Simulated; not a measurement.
# GeH3Te: ladder of basis sets

How does the energy of GeH3Te converge with the basis? A script is to give a ladder of basis sets; the system is GeH3Te. SMILES: [GeH3][Te].

Computed with an electronic-structure code through its Python package. The levels of theory stand in the script.

## (1) The system

Bond lengths: Ge1–Te2 2.527 Å, Ge1–H3 1.616 Å, Ge1–H4 1.500 Å, Ge1–H5 1.528 Å. Angles: Te2–Ge1–H3 109.9°, Te2–Ge1–H4 110.1°, Te2–Ge1–H5 113.0°, H3–Ge1–H4 105.5°, H3–Ge1–H5 108.8°, H4–Ge1–H5 109.3°.

The script reads geh3te.xyz:

```xyz
5

Ge   -0.04330   -0.03710   -0.17530
Te    0.96910   -0.17260    2.13620
H    -0.40020    1.49880   -0.53060
H    -1.35190   -0.77040   -0.20950
H     0.87620   -0.59240   -1.26220
```

## (2) The script

geh3te.py reads:

```python
"""Basis-set convergence for GeH3Te."""

import warnings

import dft as az


def main() -> None:
    warnings.simplefilter("ignore", az.DeckWarning)

    geometry = az.Crystal.molecule_from_extxyz("geh3te.xyz")

    job = geometry.calculation()
    job = job.functional("pbe0")
    job = job.spin("collinear", total=1)
    job = job.accuracy("medium")

    energies = {}
    for basis in ["def2-SVP", "def2-SVPD", "def2-TZVP", "def2-TZVPP"]:
        report = job.basis(gaussian=basis).run(threads=1, backend="cpu").report
        size = report["n_frozen"] + report["n_occupied"][0] + report["n_virtual"][0]
        energies[basis] = (report["reference_energy_ev"] / 27.211386246, report["free_energy_ev"] / 27.211386246)
        print(f"{basis:14s} {size:4d} orbitals  reference {energies[basis][0]:14.6f} Ha  total {energies[basis][1]:14.6f} Ha")

    last = energies["def2-TZVPP"][1]
    for basis, (_, total) in energies.items():
        print(f"{basis:14s} lies {27.211386 * (total - last):9.4f} eV above def2-TZVPP")


if __name__ == "__main__":
    main()
```

## (3) Launch

Command:

```console
python geh3te.py
```

Output:

```text
def2-SVP         73 orbitals  reference   -2346.295899 Ha  total   -2346.295899 Ha
def2-SVPD        97 orbitals  reference   -2346.298112 Ha  total   -2346.298112 Ha
def2-TZVP       116 orbitals  reference   -2346.567808 Ha  total   -2346.567808 Ha
def2-TZVPP      140 orbitals  reference   -2346.568558 Ha  total   -2346.568558 Ha
def2-SVP       lies    7.4194 eV above def2-TZVPP
def2-SVPD      lies    7.3592 eV above def2-TZVPP
def2-TZVP      lies    0.0204 eV above def2-TZVPP
def2-TZVPP     lies    0.0000 eV above def2-TZVPP
```

Wall time 90 s (1 thread of Arm Neoverse V1, shared host); peak memory 0.56 GiB.

## (4) What each run gave

From the records of these 4 runs:

| run | basis | energy (eV) | <S²> | SCF cycles | CPU time (s) |
| --- | --- | --- | --- | --- | --- |
| 1 | def2-SVP | -63845.9640 | 0.75 | 40 | 9.8 |
| 2 | def2-SVPD | -63846.0242 | 0.75 | 47 | 29 |
| 3 | def2-TZVP | -63853.3630 | 0.75 | 50 | 22 |
| 4 | def2-TZVPP | -63853.3834 | 0.75 | 45 | 28 |

## (5) Summary of results

```
                           quantity                      value
                      runs compared                          4
change of the total from set to set  -0.060, -7.339, -0.020 eV
```

**Reading.** Against def2-SVP: def2-SVPD -2.2 mHa, def2-TZVP -271.9 mHa and def2-TZVPP -272.7 mHa. The last step alone is -0.75 mHa (these two sets differ little on atoms other than hydrogen). From the first set to the last the time grows from 9.8 to 28.1 s. Caveats:
- The geometry is a force-field or estimated start, not a minimum of this method, and the last set is no limit. Much of the fall in a total is atomic energy, which cancels in bond and reaction energies.
- def2 sets replace the cores of elements past krypton by effective core potentials.
- The run takes the species as open-shell (spin multiplicity 2), which needn't be its ground state.
